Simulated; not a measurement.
# ScZn3Pt: one candidate structure

Aim: relax ScZn3Pt from this start, hexagonal perovskite (2H) type (P6_3/mmc, No. 194), and see where it ends.

Computed with an electronic-structure code (DFT PBE, scalar-relativistic, plane waves, PAW, unless a step's input says otherwise).

1 further run of the same task is left out (it didn't finish).

### 1 The system as given

It takes space group P6_3/mmc (No. 194, hexagonal). Conventional cell: a = 5.952 Å, b = 5.952 Å, c = 5.085 Å, α = 90.00°, β = 90.00°, γ = 120.00°. Sc (site symmetry -6m2) has 12 Zn at 2.98 to 3.19 Å in its first shell of neighbours. Zn (site symmetry mm2) is surrounded by 2 Pt at 1.97 Å. Pt (site symmetry -3m) has 6 Zn at 1.97 Å in its first shell of neighbours.

Coordinates:

```cif
data_structure
_symmetry_space_group_name_H-M 'P 1'
_symmetry_Int_Tables_number 1
_cell_length_a 5.9515
_cell_length_b 5.9515
_cell_length_c 5.0847
_cell_angle_alpha 90.000
_cell_angle_beta 90.000
_cell_angle_gamma 120.000
_cell_volume 155.97
loop_
_atom_site_label
_atom_site_type_symbol
_atom_site_fract_x
_atom_site_fract_y
_atom_site_fract_z
_atom_site_occupancy
Sc1 Sc 0.33333 0.66667 0.75000 1
Sc2 Sc 0.66667 0.33333 0.25000 1
Zn1 Zn 0.14600 0.29200 0.25000 1
Zn2 Zn 0.85400 0.14600 0.75000 1
Zn3 Zn 0.85400 0.70800 0.75000 1
Zn4 Zn 0.14600 0.85400 0.25000 1
Zn5 Zn 0.70800 0.85400 0.25000 1
Zn6 Zn 0.29200 0.14600 0.75000 1
Pt1 Pt 0.00000 0.00000 0.50000 1
Pt2 Pt 0.00000 0.00000 0.00000 1
```

### 2 Probe: one point at the start

input.yaml reads:

```yaml
crystal:
  lattice:
    - [5.9515134901, 0.0, 0.0]
    - [-2.9757567451, 5.1541618734, 0.0]
    - [0.0, 0.0, 5.0846855928]
  atoms:
    - { symbol: Sc, position: [0.3333333333, 0.6666666667, 0.75] }
    - { symbol: Sc, position: [0.6666666667, 0.3333333333, 0.25] }
    - { symbol: Zn, position: [0.146, 0.2919999999, 0.25] }
    - { symbol: Zn, position: [0.854, 0.146, 0.75] }
    - { symbol: Zn, position: [0.854, 0.7080000001, 0.75] }
    - { symbol: Zn, position: [0.146, 0.854, 0.25] }
    - { symbol: Zn, position: [0.7080000001, 0.854, 0.25] }
    - { symbol: Zn, position: [0.2919999999, 0.146, 0.75] }
    - { symbol: Pt, position: [0.0, 0.0, 0.5] }
    - { symbol: Pt, position: [0.0, 0.0, 0.0] }
basis:
  ecutwfc: 420
kpoints:
  mp_grid: { grid: [6, 6, 4] }
hamiltonian:
  xc: pbe
scf:
  occupations: { method: gaussian, width: 0.1 }
  lower_state_search: "off"
output:
  forces: true
  stress: true
  eigenvalues: true
```

Launch:

```
dft run input.yaml --threads 1 --pin off --max-ram 2560MiB --backend cpu --events-out ev --progress --plain --runs-dir out
```

What it wrote, shortened:

```text
[...]
SCF converged after 8 iterations
Free energy (F): -49202.061069 eV
[...]
E sigma→0 (E₀):  -49202.043455 eV
Entropy (-TS):   -0.035229 eV (-3.523 meV/atom)
Fermi energy:    14.441817 eV
[...]
--- Forces (eV/Å), atoms counted from 1 ---
  atom   1  Sc     0.00000000    -0.00000000     0.00000000
  atom   2  Sc    -0.00000000     0.00000000     0.00000000
  atom   3  Zn    -0.00000000    22.31054956     0.00000000
  atom   4  Zn   -19.32150269    11.15527478     0.00000000
  atom   5  Zn     0.00000000   -22.31054956     0.00000000
  atom   6  Zn    19.32150269   -11.15527478     0.00000000
  atom   7  Zn   -19.32150269   -11.15527478     0.00000000
  atom   8  Zn    19.32150269    11.15527478     0.00000000
[...]
--- Stress (GPa, compression-positive) ---
       96.315577      -0.000000       0.000000
       -0.000000      96.315577      -0.000000
        0.000000      -0.000000     146.395167
  P = ⅓ Tr σ = 113.0088 GPa (1130.088 kbar)
--- Band table (eV; the first three rows and the last of 21) ---
[...]
```

Run time: 8.3 s. Hardware: 1 thread of Intel Xeon 6975P-C (Granite Rapids), shared host; peak memory 0.62 GiB.

Read-out: pressure 113.0 GPa, largest force 22.31 eV/Å, gap on this mesh none (metal). Stress or forces are large, so a loose relaxation on a coarse mesh comes first.

(Continued in part 2 of 3.)
